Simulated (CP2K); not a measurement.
# PM6 run of C3H10OSi (trimethylsilanol), part 2 of 2

CP2K 2026.2.

## Step 3: The triplet at the same level

Input file molecule.pdb:

```
HETATM    1 C    MOL A   1      -1.760   0.191   0.072  1.00  0.00           C
HETATM    2 Si   MOL A   1       0.090   0.201  -0.205  1.00  0.00          SI
HETATM    3 C    MOL A   1       0.960   0.370   1.442  1.00  0.00           C
HETATM    4 C    MOL A   1       0.639  -1.339  -1.093  1.00  0.00           C
HETATM    5 O    MOL A   1       0.516   1.448  -1.213  1.00  0.00           O
HETATM    6 H    MOL A   1      -2.096   1.106   0.568  1.00  0.00           H
HETATM    7 H    MOL A   1      -2.057  -0.652   0.702  1.00  0.00           H
HETATM    8 H    MOL A   1      -2.297   0.108  -0.877  1.00  0.00           H
HETATM    9 H    MOL A   1       0.665   1.288   1.959  1.00  0.00           H
HETATM   10 H    MOL A   1       2.045   0.393   1.311  1.00  0.00           H
HETATM   11 H    MOL A   1       0.718  -0.469   2.101  1.00  0.00           H
HETATM   12 H    MOL A   1       0.405  -2.234  -0.511  1.00  0.00           H
HETATM   13 H    MOL A   1       1.718  -1.323  -1.269  1.00  0.00           H
HETATM   14 H    MOL A   1       0.142  -1.427  -2.062  1.00  0.00           H
HETATM   15 H    MOL A   1       0.312   2.338  -0.926  1.00  0.00           H
END
```

Input file qs.inp:

```
&GLOBAL
  PROJECT_NAME qs
  RUN_TYPE ENERGY
  PRINT_LEVEL MEDIUM
&END GLOBAL

&FORCE_EVAL
  METHOD QUICKSTEP
  &DFT
    CHARGE 0
    MULTIPLICITY 3
    UKS T
    &QS
      METHOD PM6
      EPS_DEFAULT 1.0E-10
      &SE
        &COULOMB
          CUTOFF [angstrom] 50
          RC_RANGE [angstrom] 0
        &END COULOMB
        &EXCHANGE
          CUTOFF [angstrom] 50
          RC_RANGE [angstrom] 0
        &END EXCHANGE
      &END SE
    &END QS
    &POISSON
      PERIODIC NONE
      POISSON_SOLVER ANALYTIC
    &END POISSON
    &SCF
      SCF_GUESS ATOMIC
      EPS_SCF 1.0E-07
      MAX_SCF 30
      &OT ON
        MINIMIZER DIIS
        PRECONDITIONER FULL_ALL
      &END OT
      &OUTER_SCF
        EPS_SCF 1.0E-07
        MAX_SCF 5
      &END OUTER_SCF
    &END SCF
    # extra output
    &PRINT
      &MOMENTS
        PERIODIC F
        REFERENCE COM
        MAX_MOMENT 1
      &END MOMENTS
      &MO_CUBES
        NLUMO 5
        NHOMO -1
        WRITE_CUBE F
      &END MO_CUBES
      &HIRSHFELD OFF
      &END HIRSHFELD
    &END PRINT
  &END DFT
  # structure
  &SUBSYS
    # box in angstrom
    &CELL
      ABC [angstrom] 12.3 12.6 12.2
      PERIODIC NONE
    &END CELL
    &TOPOLOGY
      COORD_FILE_NAME molecule.pdb
      COORD_FILE_FORMAT PDB
      CONN_FILE_FORMAT OFF
      &CENTER_COORDINATES
      &END CENTER_COORDINATES
    &END TOPOLOGY
  &END SUBSYS
&END FORCE_EVAL
```

Launch:

```sh
$ OMP_NUM_THREADS=1 cp2k.psmp -i qs.inp -o qs.out
```

What it wrote:

```text
CP2K| version string:                                       CP2K version 2026.2
 CP2K| Input file name                                                    qs.inp

 GLOBAL| Basis set file name                                           BASIS_SET
 GLOBAL| Potential file name                                           POTENTIAL
 GLOBAL| Coordinate file name                                       molecule.pdb
 GLOBAL| Method name                                                        CP2K
 GLOBAL| Project name                                                         qs
 GLOBAL| Run type                                                         ENERGY
 GLOBAL| FFT library                                                       FFTW3
 GLOBAL| Diagonalization library                                       ScaLAPACK
 GLOBAL| Global print level                                               MEDIUM
 GLOBAL| Total number of message passing processes                             1
 GLOBAL| Number of threads for this process                                    1
 GLOBAL| CPU model name                          Intel(R) Xeon(R) Platinum 8488C

 CELL| Volume [angstrom^3]:                                          1890.756000
 CELL| Vector a [angstrom]:      12.300     0.000     0.000   |a| =    12.300000
 CELL| Vector b [angstrom]:       0.000    12.600     0.000   |b| =    12.600000
 CELL| Vector c [angstrom]:       0.000     0.000    12.200   |c| =    12.200000
 CELL| Angle (b,c), alpha [degree]:                                    90.000000
 CELL| Angle (a,c), beta  [degree]:                                    90.000000
 CELL| Angle (a,b), gamma [degree]:                                    90.000000
 CELL| Numerically orthorhombic:                                             YES
 CELL| Periodicity                                                          NONE

                                   2008 - 2015

 SEMIEMPIRICAL|                             Coulomb Integral cutoff/taper values
 SEMIEMPIRICAL| Cutoff [a.u.]                                             94.486
 SEMIEMPIRICAL| Taper  [a.u.]                                             94.486
 SEMIEMPIRICAL| Range  [a.u.]                                              0.000

 SEMIEMPIRICAL|                            Exchange Integral cutoff/taper values
 SEMIEMPIRICAL| Cutoff [a.u.]                                             94.486
 SEMIEMPIRICAL| Taper  [a.u.]                                             94.486
 SEMIEMPIRICAL| Range  [a.u.]                                              0.000

 ATOMIC KIND INFORMATION

  1. Atomic kind: C                                     Number of atoms:       3

     Orbital Basis Set                                             Carbon_STO-6G

       Number of orbital shell sets:                                           2
       Number of orbital shells:                                               2
       Number of primitive Cartesian functions:                               12
       Number of Cartesian basis functions:                                    4
       Number of spherical basis functions:                                    4
       Norm type:                                                              2

     AE Potential information for                                         Carbon
       Gaussian exponent of the core charge distribution:               3.373250
       Electronic configuration (s p d ...):                       2   2   0   0

  2. Atomic kind: SI                                    Number of atoms:       1

     Orbital Basis Set                                            Silicon_STO-6G

       Number of orbital shell sets:                                           3
       Number of orbital shells:                                               3
       Number of primitive Cartesian functions:                               18
       Number of Cartesian basis functions:                                   10
       Number of spherical basis functions:                                    9
       Norm type:                                                              2

     AE Potential information for                                        Silicon
       Gaussian exponent of the core charge distribution:               1.623245
       Electronic configuration (s p d ...):                       2   2   0   0

  3. Atomic kind: O                                     Number of atoms:       1

     Orbital Basis Set                                             Oxygen_STO-6G

       Number of orbital shell sets:                                           2
       Number of orbital shells:                                               2
       Number of primitive Cartesian functions:                               12
       Number of Cartesian basis functions:                                    4
       Number of spherical basis functions:                                    4
       Norm type:                                                              2

     AE Potential information for                                         Oxygen
       Gaussian exponent of the core charge distribution:               3.753049
       Electronic configuration (s p d ...):                       2   4   0   0

  4. Atomic kind: H                                     Number of atoms:      10

     Orbital Basis Set                                           Hydrogen_STO-6G

[... 98 lines left out ...]
  Step     Update method      Time    Convergence         Total energy    Change
[... 14 lines left out ...]
  Total energy [eV]:                                         -864.68391007923560
[... 2 lines left out ...]
  Heat of formation [kcal/mol]:                                24.30328605567107
[... 1 line left out ...]
  outer SCF iter =    1 RMS gradient =   0.12E-02 energy =        -31.7765503819

  ----------------------------------- OT ---------------------------------------
  Minimizer      : DIIS                : direct inversion
                                         in the iterative subspace
                                         using   7 DIIS vectors
                                         safer DIIS on
  Preconditioner : FULL_ALL            : diagonalization, state selective
  Precond_solver : DEFAULT
  stepsize       :    0.15000000                  energy_gap     :    0.08000000
  eps_taylor     :   0.10000E-15                  max_taylor     :             4
  ----------------------------------- OT ---------------------------------------

  Step     Update method      Time    Convergence         Total energy    Change
  ------------------------------------------------------------------------------
     1 OT DIIS     0.15E+00    0.0     0.00260139       -31.7770428599 -4.92E-04
     2 OT DIIS     0.15E+00    0.0     0.00225308       -31.7781008184 -1.06E-03
     3 OT DIIS     0.15E+00    0.0     0.00138117       -31.7810705391 -2.97E-03
[... 26 lines of this table left out ...]
    30 OT DIIS     0.15E+00    0.0     0.00000104       -31.7887403346 -6.26E-10

  Leaving inner SCF loop after reaching    30 steps.

  Core-core repulsion energy [eV]:                           2351.26195207430737
  Core Hamiltonian energy [eV]:                             -1416.55947743937213
  Two-electron integral energy [eV]:                        -3599.43618039055173
  Electronic energy [eV]:                                   -3216.27756763464777

  Total energy [eV]:                                         -865.01561556034039

  Atomic reference energy [eV]:                               865.73780022561402
  Heat of formation [kcal/mol]:                                16.65397533649735

  outer SCF iter =    2 RMS gradient =   0.10E-05 energy =        -31.7887403346

  ----------------------------------- OT ---------------------------------------
  Minimizer      : DIIS                : direct inversion
                                         in the iterative subspace
                                         using   7 DIIS vectors
                                         safer DIIS on
  Preconditioner : FULL_ALL            : diagonalization, state selective
  Precond_solver : DEFAULT
  stepsize       :    0.15000000                  energy_gap     :    0.08000000
  eps_taylor     :   0.10000E-15                  max_taylor     :             4
  ----------------------------------- OT ---------------------------------------

  Step     Update method      Time    Convergence         Total energy    Change
  ------------------------------------------------------------------------------
     1 OT DIIS     0.15E+00    0.0     0.00000097       -31.7887403358 -1.25E-09
     2 OT DIIS     0.15E+00    0.0     0.00000093       -31.7887403360 -1.55E-10
     3 OT DIIS     0.15E+00    0.0     0.00000073       -31.7887403370 -1.05E-09
     4 OT DIIS     0.15E+00    0.0     0.00000056       -31.7887403382 -1.20E-09
     5 OT DIIS     0.15E+00    0.0     0.00000028       -31.7887403394 -1.14E-09
     6 OT DIIS     0.15E+00    0.0     0.00000012       -31.7887403395 -1.58E-10
     7 OT DIIS     0.15E+00    0.0     0.00000005       -31.7887403395 -1.28E-11

  *** SCF run converged in     7 steps ***

  Core-core repulsion energy [eV]:                           2351.26195207430737
  Core Hamiltonian energy [eV]:                             -1416.55969986802597
  Two-electron integral energy [eV]:                        -3599.43573580316752
  Electronic energy [eV]:                                   -3216.27756776960950

  Total energy [eV]:                                         -865.01561569530213

  Atomic reference energy [eV]:                               865.73780022561402
  Heat of formation [kcal/mol]:                                16.65397222420619

  outer SCF iter =    3 RMS gradient =   0.55E-07 energy =        -31.7887403395
  outer SCF loop converged in   3 iterations or   67 steps

 POPULATION ANALYSIS

 # Atom  Element  Kind  Atomic population (alpha,beta)   Net charge  Spin moment
      1     C        1           2.375460     2.207863    -0.583323     0.167596
      3     C        1           2.503817     1.755810    -0.259627     0.748007
      4     C        1           2.372662     2.303731    -0.676393     0.068931
[... 11 lines of this table left out ...]
     15     H        4           0.316965     0.329189     0.353846    -0.012224
 # Total charge and spin        17.000000    15.000000     0.000000

 SE_DIPOLE| Dipole type                                             non-periodic
 SE_DIPOLE| Moment [a.u.]          -0.17607261       0.12569254      -1.34212476
 SE_DIPOLE| Moment [Debye]         -0.44753189       0.31947853      -3.41134054
 SE_DIPOLE| Derivative [a.u.]       0.00000000       0.00000000       0.00000000

 *** WARNING in qs_scf_post_se.F:140 :: Printing of MO cube files not ***
 *** implemented for Semi-Empirical method.                           ***

 ENERGY| Total FORCE_EVAL ( QS ) energy [hartree]            -31.788740339528367

 MEMORY| Estimated peak process memory [MiB]                                 189

 -------------------------------------------------------------------------------
 ----                             MULTIGRID INFO                            ----
 -------------------------------------------------------------------------------
 total grid count     :          2352              cutoff [a.u.]            1.00

 -------------------------------------------------------------------------------
 -                                                                             -
 -                                T I M I N G                                  -
 -                                                                             -
 -------------------------------------------------------------------------------
 SUBROUTINE                       CALLS  ASD         SELF TIME        TOTAL TIME
                                MAXIMUM       AVERAGE  MAXIMUM  AVERAGE  MAXIMUM
 CP2K                                 1  1.0    0.005    0.005    1.140    1.140
 qs_energies                          1  2.0    0.000    0.000    1.125    1.125
 scf_env_do_scf                       1  3.0    0.000    0.000    1.117    1.117
 scf_env_do_scf_inner_loop           67  4.0    0.005    0.005    1.073    1.073
 qs_scf_new_mos                      67  5.0    0.001    0.001    0.963    0.963
 qs_scf_loop_do_ot                   67  6.0    0.001    0.001    0.962    0.962
 ot_scf_mini                         67  7.0    0.001    0.001    0.916    0.916
 dbcsr_multiply_generic            2889 10.3    0.048    0.048    0.826    0.826
 ot_mini                             67  8.0    0.001    0.001    0.608    0.608
 qs_ot_get_derivative               134  9.0    0.001    0.001    0.467    0.467
 make_m2s                          5778 11.3    0.024    0.024    0.414    0.414
 qs_ot_get_derivative_diag          110 10.0    0.002    0.002    0.311    0.311
 make_images                       5778 12.3    0.058    0.058    0.260    0.260
 qs_ot_get_p                        140  7.9    0.001    0.001    0.234    0.234
 multiply_cannon                   2889 11.3    0.092    0.092    0.185    0.185
 -------------------------------------------------------------------------------

 -------------------------------------------------------------------------------
```

Wall time 2.4 s (1 thread of Intel Xeon Platinum 8488C (Sapphire Rapids), shared host); peak memory 0.19 GiB.

## Step 4: Summary of results

The summary covers parts 1 to 2.

At PM6:

| quantity | value |
| --- | --- |
| singlet: total energy | -31.98625 Eh |
| singlet: dipole moment | 1.58 D |
| singlet: heat of formation | -107.3 kcal/mol |
| triplet: total energy | -31.78874 Eh |
| triplet: dipole moment | 3.46 D |
| triplet: heat of formation | 16.7 kcal/mol |
| vertical energy of the triplet above the singlet | 5.375 eV |

In words: At this shape the triplet lies 5.37 eV (124 kcal/mol) above the singlet.
